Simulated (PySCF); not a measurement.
# C5H10ClFO: runs on many settings, part 2 of 2

PySCF 2.14.0. Atoms count from 0. The steps go on from the part before.

## 6. J couplings: HF/def2-SVPD

The job: settings as JSON, then the geometry in Å.

```
{"job": {"kind": "j", "xc": "HF", "basis": "def2-SVPD", "scf": {"conv": 1e-08, "damp": 0.3}}, "charge": 0, "multiplicity": 1}
C     -2.734050     0.226127    -0.209745
C     -1.382205     0.397001     0.464674
O     -0.391914    -0.127609    -0.405426
C      0.872677    -0.377948     0.152399
C      1.596497    -1.325661    -0.798340
C      1.646350     0.942979     0.320873
F      1.132628     1.669930     1.352589
Cl     3.364805     0.674093     0.685629
H     -2.730588     0.732569    -1.170475
H     -3.514110     0.650295     0.415619
H     -2.939672    -0.827466    -0.376322
H     -1.357501    -0.143706     1.421481
H     -1.195729     1.459430     0.666856
H      0.768876    -0.835621     1.150375
H      1.756721    -0.833812    -1.753797
H      2.549938    -1.638380    -0.386100
H      0.970055    -2.197765    -0.960825
H      1.578463     1.561861    -0.581118
```

With the program's defaults for keys left out, this is: HF/def2-SVPD indirect spin-spin coupling, non-relativistic, gas phase.

The program printed:

```text
damping 0.30 in the first 6 cycles
final grid: 144320 points
cycle   1  E = -828.3667441983  dE =  1.415e+00  |g| = 8.412e-01  |ddm| = 5.365e+00
cycle   2  E = -828.5300586264  dE = -1.633e-01  |g| = 2.527e-01  |ddm| = 1.444e+00
cycle   3  E = -828.5471261549  dE = -1.707e-02  |g| = 1.013e-01  |ddm| = 4.763e-01
cycle   4  E = -828.5503857849  dE = -3.260e-03  |g| = 4.744e-02  |ddm| = 1.755e-01
cycle   5  E = -828.5511870164  dE = -8.012e-04  |g| = 2.384e-02  |ddm| = 9.485e-02
cycle   6  E = -828.5514566534  dE = -2.696e-04  |g| = 7.678e-03  |ddm| = 7.115e-02
cycle   7  E = -828.5514894794  dE = -3.283e-05  |g| = 2.895e-03  |ddm| = 2.645e-02
cycle   8  E = -828.5514954179  dE = -5.938e-06  |g| = 1.067e-03  |ddm| = 1.480e-02
cycle   9  E = -828.5514957540  dE = -3.361e-07  |g| = 2.998e-04  |ddm| = 2.369e-03
cycle  10  E = -828.5514958284  dE = -7.439e-08  |g| = 3.764e-05  |ddm| = 1.748e-03
cycle  11  E = -828.5514958294  dE = -9.754e-10  |g| = 1.736e-05  |ddm| = 1.910e-04
converged SCF energy = -828.5514958294

Indirect spin-spin couplings (Hz)
  i      j    bonds     total        FC       PSO       DSO        SD
  0 C    1 C    1    137.295   137.521    -0.430     0.204         -
  0 C    2 O    2     -9.615    -9.689     0.094    -0.020         -
  0 C    3 C    3      8.480     8.526     0.020    -0.066         -
  0 C    4 C    4     -0.504    -0.496     0.034    -0.042         -
  0 C    5 C    4     -0.211    -0.213     0.036    -0.034         -
  0 C    6 F    5      3.295     3.273     0.069    -0.108     0.061
  0 C    8 H    1    197.680   196.173     0.837     0.670         -
  0 C    9 H    1    194.278   192.698     0.946     0.634         -
  0 C   10 H    1    198.518   197.014     0.837     0.667         -
  0 C   11 H    2    -15.431   -15.321     0.047    -0.157         -
  0 C   12 H    2    -14.558   -14.458     0.037    -0.137         -
  0 C   13 H    4     -0.413    -0.372     0.143    -0.184         -
  1 C    2 O    1    -19.652   -18.808    -0.690    -0.154         -
  1 C    3 C    2     -8.718    -8.475    -0.256     0.013         -
  1 C    4 C    3      7.603     7.650     0.027    -0.074         -
  1 C    5 C    3     -1.007    -1.028    -0.014     0.035         -
  1 C    6 F    4     15.650    16.010    -0.385     0.238    -0.213
  1 C    8 H    2    -19.818   -19.746     0.017    -0.089         -
  1 C    9 H    2    -12.331   -12.371     0.134    -0.094         -
  1 C   10 H    2    -19.239   -19.142     0.003    -0.099         -
  1 C   11 H    1    219.079   218.012    -0.006     1.074         -
  1 C   12 H    1    230.418   229.397    -0.065     1.087         -
  1 C   13 H    3      4.559     4.483    -0.135     0.212         -
  1 C   14 H    4     -0.615    -0.534     0.212    -0.293         -
  1 C   15 H    4      1.208     1.294     0.240    -0.326         -
  1 C   16 H    4     -0.505    -0.430     0.117    -0.192         -
  2 O    3 C    1    -20.559   -20.518     0.139    -0.180         -
  2 O    4 C    2     -9.791    -9.884     0.122    -0.029         -
  2 O    5 C    2     -9.532    -9.913     0.429    -0.048         -
  2 O    6 F    3      5.829     5.189     0.368    -0.021     0.292
  2 O    8 H    3     -2.845    -2.613    -0.140    -0.092         -
  2 O    9 H    3    -15.813   -15.910    -0.120     0.217         -
  2 O   10 H    3     -2.027    -1.911    -0.047    -0.068         -
  2 O   11 H    2     -0.216     0.186    -0.444     0.041         -
  2 O   12 H    2     -3.706    -3.479    -0.253     0.027         -
  2 O   13 H    2      0.035     0.413    -0.389     0.010         -
  2 O   14 H    3     -1.778    -1.575    -0.112    -0.091         -
  2 O   15 H    3    -14.469   -14.568    -0.106     0.205         -
  2 O   16 H    3     -3.443    -3.328    -0.001    -0.114         -
  2 O   17 H    3     -1.694    -1.693     0.144    -0.145         -
  3 C    4 C    1    137.826   138.142    -0.591     0.274         -
  3 C    5 C    1    161.550   162.195    -1.022     0.377         -
  3 C    6 F    2     46.996    46.508    -0.877     0.204     1.162
  3 C    8 H    4     -0.565    -0.505     0.189    -0.249         -
  3 C    9 H    4      1.212     1.287     0.217    -0.291         -
  3 C   10 H    4     -0.624    -0.570     0.107    -0.160         -
  3 C   11 H    3      3.860     3.797    -0.179     0.243         -
  3 C   12 H    3     -0.187    -0.113    -0.077     0.003         -
  3 C   13 H    1    226.202   224.977    -0.210     1.434         -
  3 C   14 H    2    -19.677   -19.676    -0.095     0.095         -
  3 C   15 H    2    -13.509   -13.631     0.019     0.103         -
  3 C   16 H    2    -18.564   -18.588    -0.059     0.083         -
  3 C   17 H    2    -10.490   -10.497    -0.178     0.185         -
  4 C    5 C    2     -6.269    -6.262    -0.086     0.080         -
  4 C    6 F    3     28.227    28.658    -0.604    -0.276     0.449
  4 C   11 H    4     -0.455    -0.411     0.142    -0.186         -
  4 C   12 H    4     -0.444    -0.365     0.229    -0.308         -
  4 C   13 H    2    -15.061   -14.999    -0.048    -0.013         -
  4 C   14 H    1    195.896   194.301     0.767     0.828         -
  4 C   15 H    1    202.905   201.359     0.731     0.816         -
  4 C   16 H    1    199.740   198.204     0.760     0.776         -
  4 C   17 H    3      1.224     1.186    -0.018     0.055         -
  5 C    6 F    1   -124.930  -140.012     1.439     1.158    12.485
  5 C   11 H    4      0.243     0.196     0.047     0.001         -
  5 C   12 H    4      0.479     0.336    -0.134     0.277         -
  5 C   13 H    2    -17.887   -18.034    -0.136     0.283         -
  5 C   14 H    3      6.330     6.145    -0.127     0.312         -
  5 C   15 H    3      1.435     1.338    -0.089     0.185         -
  5 C   16 H    3     15.444    15.449     0.275    -0.281         -
  5 C   17 H    1    276.740   275.848    -0.567     1.459         -
  6 F    8 H    6     -0.236    -0.231     0.382    -0.369    -0.018
  6 F    9 H    6     -0.176    -0.177     0.261    -0.306     0.046
  6 F   10 H    6      1.543     1.693     0.600    -0.736    -0.014
  6 F   11 H    5     -0.986    -0.968    -0.720     0.661     0.041
  6 F   12 H    5      7.008     6.850    -2.155     2.038     0.275
  6 F   13 H    3     14.290    14.592    -0.366     0.736    -0.672
  6 F   14 H    4     -3.498    -2.892     0.261    -1.082     0.215
  6 F   15 H    4     -4.614    -3.646     0.165    -1.029    -0.104
  6 F   16 H    4      3.743     4.290     0.685    -1.315     0.083
  6 F   17 H    2     65.014    65.849     3.516    -0.351    -4.000
  8 H    9 H    2    -24.765   -24.188     2.142    -2.719         -
  8 H   10 H    2    -24.252   -23.733     2.020    -2.538         -
  8 H   11 H    3     12.408    13.258     1.885    -2.735         -
  8 H   12 H    3      4.995     5.058     0.239    -0.302         -
  8 H   13 H    5     -0.304    -0.014     0.916    -1.206         -
  8 H   15 H    6     -0.164     0.048     0.684    -0.895         -
  9 H   10 H    2    -24.257   -23.673     2.150    -2.734         -
  9 H   11 H    3      2.552     2.631     0.317    -0.396         -
  9 H   12 H    3      2.826     2.832     0.190    -0.196         -
  9 H   13 H    5     -0.392    -0.221     0.592    -0.763         -
  9 H   14 H    6     -0.181     0.034     0.680    -0.895         -
 10 H   11 H    3      5.682     5.739     0.216    -0.273         -
 10 H   12 H    3     12.342    13.173     1.862    -2.693         -
 11 H   12 H    2    -20.425   -20.086     1.216    -1.554         -
 11 H   13 H    4      0.304    -0.519    -1.914     2.737         -
 11 H   14 H    5     -0.256     0.063     0.971    -1.290         -
 11 H   15 H    5     -0.419    -0.239     0.604    -0.784         -
 11 H   17 H    5     -0.315    -0.045     0.864    -1.135         -
 12 H   14 H    5     -0.224    -0.009     0.681    -0.895         -
 12 H   15 H    5     -0.464    -0.139     0.928    -1.253         -
 12 H   16 H    5     -0.239     0.093     0.989    -1.322         -
 12 H   17 H    5      0.285    -0.034    -0.637     0.956         -
 13 H   14 H    3     11.830    12.548     1.745    -2.462         -
 13 H   15 H    3      3.829     3.601    -0.051     0.279         -
 13 H   16 H    3      4.551     4.502     0.140    -0.091         -
 13 H   17 H    3      6.538     7.246     1.643    -2.351         -
 14 H   15 H    2    -24.240   -23.944     1.875    -2.171         -
 14 H   16 H    2    -25.266   -24.897     1.842    -2.211         -
 14 H   17 H    4      0.184    -0.420    -1.017     1.621         -
 15 H   16 H    2    -24.790   -24.408     1.943    -2.325         -
 15 H   17 H    4     -0.283    -0.099     0.558    -0.742         -
 16 H   17 H    4     -0.959    -0.666     1.007    -1.300         -
```

Run time: 47 s. Hardware: 1 thread of Intel Xeon Platinum 8488C, shared host; peak memory 1 GiB.

This basis has no tight s functions, so the Fermi-contact terms are rough.

Beyond four bonds or across contacts, the largest of 1 Hz or more: F6–H12 7.0 Hz, C0–F6 3.3 Hz, F6–H10 1.5 Hz.

A choice of the couplings up to four bonds, sorted by the number of bonds, with means over like pairs; isotopes 13C, 19F, 1H, 17O:

```csv
pair,bonds,J (Hz),Fermi contact (Hz),dihedral (°)
C5–H17,1,276.7,275.8,–
C1–H12,1,230.4,229.4,–
C3–H13,1,226.2,225.0,–
C1–H11,1,219.1,218.0,–
C4–H14,1,199.5,198.0,–
C0–H8,1,196.8,195.3,–
C3–C5,1,161.6,162.2,–
C3–C4,1,137.8,138.1,–
C0–C1,1,137.3,137.5,–
F6–H17,2,65.0,65.8,–
C3–F6,2,47.0,46.5,–
H14–H15,2,-24.8,-24.4,–
H8–H9,2,-24.4,-23.9,–
H11–H12,2,-20.4,-20.1,–
C5–H13,2,-17.9,-18.0,–
C3–H14,2,-17.2,-17.3,–
C1–H8,2,-17.1,-17.1,–
C0–H11,2,-15.4,-15.3,–
C4–F6,3,28.2,28.7,-169
F6–H13,3,14.3,14.6,-47
C0–C3,3,8.5,8.5,-164
C5–H14,3,7.7,7.6,–
C1–C4,3,7.6,7.7,162
O2–H8,3,-6.9,-6.8,–
H8–H11,3,6.9,7.2,–
H13–H14,3,6.7,6.9,–
H8–H12,3,6.7,7.0,–
C1–F6,4,15.7,16.0,–
F6–H14,4,-1.5,-0.7,–
```

Means hide unlike values in this fixed geometry: C5–H14 from 1.4 to 15.4 Hz; O2–H8 from -15.8 to -2.0 Hz; H8–H11 from 2.6 to 12.4 Hz. They hold only if the pairs exchange fast.

The spin-dipole term was solved for some atoms only; pairs without it lack that part.

The response was solved for the nuclei of C, F, H alone, so couplings that need other nuclei can be missing.

Quadrupole couplings from the field gradients of the same density:

```csv
atom,isotope,eQq/h (MHz),η
Cl7,35Cl,-65.1,0.03
O2,17O,-11.4,0.94
```

Joined with the shifts from before (B97-D/cc-pVDZ, unscaled), the couplings predict the line list below for 500 MHz. Couplings to quadrupolar nuclei are left out.

1H NMR δ 6.11 (dd, J = 65.0, 6.5 Hz, 1H), 4.34 (ddq, J = 20.4, 7.0, 6.7 Hz, 1H), 3.75 (d of quint, J = 14.3, 6.7 Hz, 1H), 3.55 (dqd, J = 20.4, 6.9, 1.0 Hz, 1H), 1.21 (dd, J = 6.7, 1.5 Hz, 3H), 1.13 (t, J = 6.8 Hz, 3H).

## 7. Run by run: NMR shifts

Shifts (ppm) of some atoms, chosen among heavy atoms and hydrogens apart, means over like atoms, with basis size and wall time:

| run | C5 | C3 | C1 | H14 | H8 | O2 | F6 | functions | time |
| --- | --- | --- | --- | --- | --- | --- | --- | --- | --- |
| B97-D/cc-pVDZ | 116.1 | 84.6 | 71.0 | 1.21 | 1.13 | 84.7 | -144.1 | 166 | 40 s |
| wB97X/def2-SVPD | 109.1 | 79.5 | 66.3 | 1.39 | 1.26 | 60.5 | -125.5 | 253 | 69 s |

## 8. What came out

The summary covers parts 1 to 2.

| quantity | value |
| --- | --- |
| 13C shifts against TMS (B97-D/cc-pVDZ) | 116.1, 84.6, 71.0, 21.3, 18.6 ppm |
| 1H shifts against TMS (B97-D/cc-pVDZ, means over atoms taken as alike) | 6.11, 4.34, 3.75, 3.55, 1.21, 1.13 ppm |
| 17O shifts against H2O (B97-D/cc-pVDZ) | 84.7 ppm |
| 19F shifts against CFCl3 (B97-D/cc-pVDZ) | -144.1 ppm |
| shieldings of Cl (B97-D/cc-pVDZ) | Cl7 737.2 ppm |
| potential on the surface of density 0.002 e/bohr³, 1st and 99th percentile | -0.95 V and 0.94 V |
| largest coupling of the table (HF/def2-SVPD) | 1J(C,H) C5–H17, 276.7 Hz |
| range of the shift of O2 | 60.5 to 84.7 ppm |
| property runs in this session | 5, of which 1 failed and 1 gave unsound results |

In words: Single values in the summary come from the first sound run of each kind (HF/def2-SVPD; B97-D/cc-pVDZ), which need not be the best level. At B97-D/cc-pVDZ: The largest span, 564 ppm, is at Cl7, where the paramagnetic term is -409 ppm. Hartree-Fock holds no correlation and is known to exaggerate Fermi-contact couplings, so these values are no estimate of measured ones. In the run at HF/def2-SVPD, the largest coupling of the table is C5–H17, 276.7 Hz, of which the Fermi-contact term gives 275.8 Hz. Couplings across rotatable bonds belong to this one conformer; where others are populated, the observed values are averages. Among the atoms with a shift in every run: Across the 2 runs the shift of O2 moves most, between 60.5 (wB97X/def2-SVPD) and 84.7 ppm (B97-D/cc-pVDZ). Couplings from bases without tight functions are rough.
